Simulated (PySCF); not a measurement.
# CH2BF3O3: a tour of settings, part 2 of 2

PySCF 2.14.0. Atoms count from 0. The steps go on from the part before.

**5. Indirect couplings: X3LYP/cc-pVDZ**

What the job is given:

```
{"job": {"kind": "j", "xc": "X3LYP", "basis": "cc-pVDZ", "grid": 1}, "charge": 0, "multiplicity": 1}
O      0.701068     1.508249    -0.578792
B      1.038269     0.312640    -0.109692
O      2.314764    -0.032428     0.026809
O      0.081480    -0.689590     0.284095
C     -1.207520    -0.536040     0.192185
F     -1.854913    -1.606945     0.636796
F     -1.682969     0.518545     0.892586
F     -1.641852    -0.321793    -1.069418
H     -0.217291     1.762786    -0.667407
H      2.477846    -0.910770     0.370310
```

Level: X3LYP/cc-pVDZ indirect spin-spin coupling, non-relativistic, gas phase.

Log:

```text
final grid: 46744 points
cycle   1  E = -589.0331607707  dE =  1.675e+00  |g| = 1.399e+00  |ddm| = 6.331e+00
cycle   2  E = -588.6637616676  dE =  3.694e-01  |g| = 2.048e+00  |ddm| = 4.301e+00
cycle   3  E = -589.3691770071  dE = -7.054e-01  |g| = 1.127e-01  |ddm| = 2.612e+00
cycle   4  E = -589.3706329411  dE = -1.456e-03  |g| = 7.474e-02  |ddm| = 2.197e-01
cycle   5  E = -589.3715856352  dE = -9.527e-04  |g| = 1.002e-02  |ddm| = 8.641e-02
cycle   6  E = -589.3716041742  dE = -1.854e-05  |g| = 2.065e-03  |ddm| = 1.780e-02
cycle   7  E = -589.3716047341  dE = -5.598e-07  |g| = 8.412e-04  |ddm| = 3.034e-03
cycle   8  E = -589.3716048431  dE = -1.091e-07  |g| = 2.033e-04  |ddm| = 1.147e-03
cycle   9  E = -589.3716048495  dE = -6.398e-09  |g| = 4.811e-05  |ddm| = 2.731e-04
cycle  10  E = -589.3716048499  dE = -4.039e-10  |g| = 1.856e-05  |ddm| = 9.006e-05
converged SCF energy = -589.3716048499

Indirect spin-spin couplings (Hz)
  i      j    bonds     total        FC       PSO       DSO        SD
  0 O    1 B    1    -32.240   -35.458     3.566    -0.204    -0.144
  0 O    4 C    3      0.063    -0.049     0.139    -0.027         -
  0 O    5 F    4     -0.156    -0.115    -0.130     0.199    -0.111
  0 O    6 F    4      2.045     1.350     0.617    -0.067     0.145
  0 O    7 F    4      1.782     1.128     0.560    -0.059     0.153
  0 O    8 H    1    -98.658   -87.618   -10.499    -0.540         -
  0 O    9 H    3     -6.848    -7.183    -0.095     0.429         -
  1 B    2 O    1    -30.591   -33.938     3.709    -0.190    -0.173
  1 B    3 O    1    -13.872   -15.777     2.236    -0.272    -0.060
  1 B    4 C    2     -0.874    -0.847    -0.099     0.089    -0.017
  1 B    5 F    3     10.881     9.336     1.139    -0.445     0.851
  1 B    6 F    3     -0.693    -0.479    -0.248     0.153    -0.119
  1 B    7 F    3     -0.655    -0.490    -0.206     0.151    -0.109
  1 B    8 H    2      3.439     4.439    -0.091    -0.850    -0.059
  1 B    9 H    2     -0.165     0.933    -0.241    -0.808    -0.049
  2 O    4 C    3     -0.245    -0.074    -0.206     0.034         -
  2 O    5 F    4     -0.886    -0.010    -0.687     0.150    -0.340
  2 O    8 H    3     -6.521    -6.804    -0.139     0.422         -
  2 O    9 H    1    -91.158   -79.734   -10.971    -0.452         -
  3 O    4 C    1     -8.430   -12.594     4.441    -0.278         -
  3 O    5 F    2    -39.224   -45.744     7.231    -0.038    -0.673
  3 O    6 F    2     -1.289    -7.596     8.686    -0.015    -2.364
  3 O    7 F    2     -1.907    -8.328     8.728    -0.015    -2.292
  3 O    8 H    3     -0.145    -0.559     0.441    -0.027         -
  3 O    9 H    3     -0.845    -0.957     0.312    -0.200         -
  4 C    5 F    1   -190.772  -164.463   -33.446     1.709     5.428
  4 C    6 F    1   -229.160  -210.188   -27.604     1.736     6.896
  4 C    7 F    1   -229.347  -209.847   -28.046     1.735     6.811
  4 C    9 H    4      0.211     0.165     0.246    -0.201         -
  5 F    6 F    2     83.393   111.349   -62.228    -0.045    34.317
  5 F    7 F    2     82.845   112.015   -63.383    -0.050    34.263
  5 F    8 H    5     -0.672     0.177     0.387    -1.183    -0.054
  6 F    7 F    2     67.306   123.620   -90.671     0.149    34.207
  6 F    8 H    5     -0.506    -1.003    -1.862     2.457    -0.098
  6 F    9 H    5     -0.438    -0.130     0.701    -1.064     0.055
  7 F    9 H    5     -0.458    -0.134     0.651    -1.011     0.036
  8 H    9 H    4      2.427     3.517     2.051    -3.141         -
```

Wall time 17 s (1 thread of Arm Neoverse V1, shared host); peak memory 0.66 GiB.

The basis is not made for couplings: without tight functions at the nuclei these values are rough.

In short: J(C4,F5) -216.4 Hz, J(O0,H8) -94.9 Hz, J(F5,F6) 77.8 Hz (means over like pairs).

**6. Excited states and response: PBE0/def2-SVPD**

Settings changed since step 5:

```diff
@@ -1,2 +1,2 @@
-{"job": {"kind": "j", "xc": "X3LYP", "basis": "cc-pVDZ", "grid": 1}, "charge": 0, "multiplicity": 1}
+{"job": {"kind": "uv", "xc": "PBE0", "basis": "def2-SVPD", "nstates": 12, "ntriplets": 0, "tda": false}, "charge": 0, "multiplicity": 1}
 O      0.701068     1.508249    -0.578792
```

Method: TDDFT PBE0/def2-SVPD, vertical, gas phase, core orbitals frozen in the response.

Log:

```text
coarse grid: 9928 points
cycle   1  E = -588.1772418473  dE =  1.562e+00  |g| = 1.239e+00  |ddm| = 4.608e+00
cycle   2  E = -587.9176709602  dE =  2.596e-01  |g| = 1.767e+00  |ddm| = 2.973e+00
cycle   3  E = -588.4473249778  dE = -5.297e-01  |g| = 8.955e-02  |ddm| = 1.806e+00
cycle   4  E = -588.4480468281  dE = -7.219e-04  |g| = 6.622e-02  |ddm| = 1.479e-01
cycle   5  E = -588.4488087147  dE = -7.619e-04  |g| = 5.774e-03  |ddm| = 6.628e-02
cycle   6  E = -588.4488144601  dE = -5.745e-06  |g| = 1.623e-03  |ddm| = 9.252e-03
final grid: 101600 points
cycle   7  E = -588.5432471483  dE = -5.155e-05  |g| = 8.940e-03  |ddm| = 9.447e-02
cycle   8  E = -588.5432363587  dE =  1.079e-05  |g| = 1.212e-02  |ddm| = 1.942e-02
cycle   9  E = -588.5432608615  dE = -2.450e-05  |g| = 6.742e-04  |ddm| = 1.071e-02
cycle  10  E = -588.5432609230  dE = -6.158e-08  |g| = 3.632e-04  |ddm| = 1.102e-03
cycle  11  E = -588.5432609459  dE = -2.283e-08  |g| = 5.720e-05  |ddm| = 4.021e-04
cycle  12  E = -588.5432609465  dE = -6.208e-10  |g| = 1.609e-05  |ddm| = 9.780e-05
converged SCF energy = -588.5432609465

Static polarisability (au): isotropic 40.437, principal 33.685 41.407 46.220

Singlet excitations
state   eV       nm        f      main configurations
  1   8.6591    143.2   0.00165   H->L 0.96
  2   9.3071    133.2   0.01285   H-1->L 0.80, H->L+1 0.17
  3   9.5523    129.8   0.03502   H-2->L 0.95
  4   9.7320    127.4   0.01853   H->L+1 0.76, H-1->L 0.19
  5   9.8606    125.7   0.02497   H-3->L 0.91
  6  10.3060    120.3   0.00285   H-2->L+2 0.96
  7  10.3582    119.7   0.00083   H-1->L+1 0.79, H->L+4 0.16
  8  10.3982    119.2   0.15966   H->L+2 0.70, H-2->L+1 0.13
  9  10.4839    118.3   0.05698   H-2->L+1 0.57, H->L+2 0.17, H-1->L+2 0.14
 10  10.6729    116.2   0.16055   H-1->L+2 0.70, H-2->L+1 0.14
 11  10.7080    115.8   0.00731   H->L+4 0.70, H-1->L+1 0.16
 12  10.7884    114.9   0.00329   H-3->L+2 0.73, H->L+3 0.15
```

Wall time 40 s (1 thread of Arm Neoverse V1, shared host); peak memory 0.83 GiB.

Frontier orbitals and where they lie:

```
orbital      eV                      atoms
 HOMO−3  -11.44   O2 71 %, O3 10 %, B1 6 %
 HOMO−2  -10.99   O0 51 %, O3 28 %, B1 7 %
 HOMO−1  -10.81   O3 48 %, O0 22 %, O2 7 %
   HOMO  -10.22   O2 49 %, O0 36 %, B1 8 %
   LUMO   -0.19  B1 46 %, O2 13 %, H9 10 %
 LUMO+1    0.78  O0 24 %, O2 22 %, H8 13 %
 LUMO+2    1.30  B1 34 %, O2 20 %, O0 18 %
```

With each of the 12 states as a Gaussian band of 0.4 eV half-width at 1/e, the curve within the window shown has maxima at 118 nm (ε 14,000) L/(mol cm). Beyond the last state computed it falls off for lack of states. The curve at chosen wavelengths:

nm, ε (L/mol/cm) and a bar:
```
      112       2974 ######
      114       7382 ################
      115       9958 ######################
      117      13784 ##############################
      119      13805 ##############################
      120      12426 ###########################
      122       8548 ###################
      124       5405 ############
      125       4481 ##########
      127       3623 ########
      129       3254 #######
      130       3033 #######
      132       2412 #####
      134       1674 ####
      136       1019 ##
      137        762 ##
      139        404 #
      141        214 
      142        161 
      144        100 
      146         68 
      147         56 
      149         36 
      151         20 
      152         15 
      154          7
```

Ground-state properties from the same run:

```
           property  computed
  dipole moment (D)      0.76
polarisability (Å³)      5.99
 HOMO–LUMO gap (eV)     10.03
      −ε(HOMO) (eV)     10.22
```

**7. Side by side: spin-spin couplings**

Couplings (Hz), each a mean over the pairs like the one named, with basis size and wall time:

```
          run   C4–F5  O0–H8  F5–F6  O0–B1  O3–F5  B1–O3  O3–C4  functions  time
   PBE0/pcJ-1  -317.9  -94.3   23.2  -29.2   -8.8   -7.8   10.1        236  62 s
X3LYP/cc-pVDZ  -216.4  -94.9   77.8  -31.4  -14.1  -13.9   -8.4        122  17 s
```

**8. Summary of results**

What follows sums up all 2 parts.

| quantity | value |
| --- | --- |
| 13C shifts against TMS (OPBE/IGLO-II) | 127.6 ppm |
| 1H shifts against TMS (OPBE/IGLO-II, means over atoms taken as alike) | 3.49 ppm |
| 17O shifts against H2O (OPBE/IGLO-II, means over atoms taken as alike) | 154.1, 87.0 ppm |
| 19F shifts against CFCl3 (OPBE/IGLO-II, means over atoms taken as alike) | -74.6 ppm |
| shieldings of B (OPBE/IGLO-II) | B1 91.9 ppm |
| largest coupling of the table (PBE0/pcJ-1) | 1J(C,F) C4–F5, -317.9 Hz (mean over like pairs) |
| lowest singlet (PBE0/def2-SVPD) | 8.66 eV (143 nm), f = 0.002 |
| brightest single state of those computed | state 10, 10.67 eV, f = 0.161 |
| range of J(C4,F5), mean over like pairs | -317.9 to -216.4 Hz |
| property runs in this session | 5, of which 1 failed and 0 gave unsound results |

**Reading.** Single values in the summary come from the first sound run of each kind (OPBE/IGLO-II; PBE0/def2-SVPD; PBE0/pcJ-1), which need not be the best level. At OPBE/IGLO-II: The widest tensor belongs to F5, F6, F7: span 183 ppm, with a paramagnetic part of -240 ppm. In the run at PBE0/pcJ-1, the largest coupling of the table is C4–F5 (mean over like pairs), -317.9 Hz, of which the Fermi-contact term gives -291.8 Hz. Couplings across rotatable bonds belong to this one conformer; where others are populated, the observed values are averages. Density functionals describe couplings to fluorine poorly, F–F couplings above all, so those rows are rough. The first singlet state (HOMO→LUMO 0.96) lies at 8.66 eV and is weak; of the 12 states computed, the strongest absorption comes from state 10 at 10.67 eV. At PBE0/def2-SVPD, states above −ε(HOMO) (10.22 eV) lie where TDDFT describes them poorly and they hang on the basis; the brightest is among them. The coupling C4–F5, as a mean over pairs of its kind, runs from -317.9 Hz (PBE0/pcJ-1) to -216.4 Hz (X3LYP/cc-pVDZ). Couplings from bases without tight functions are rough.
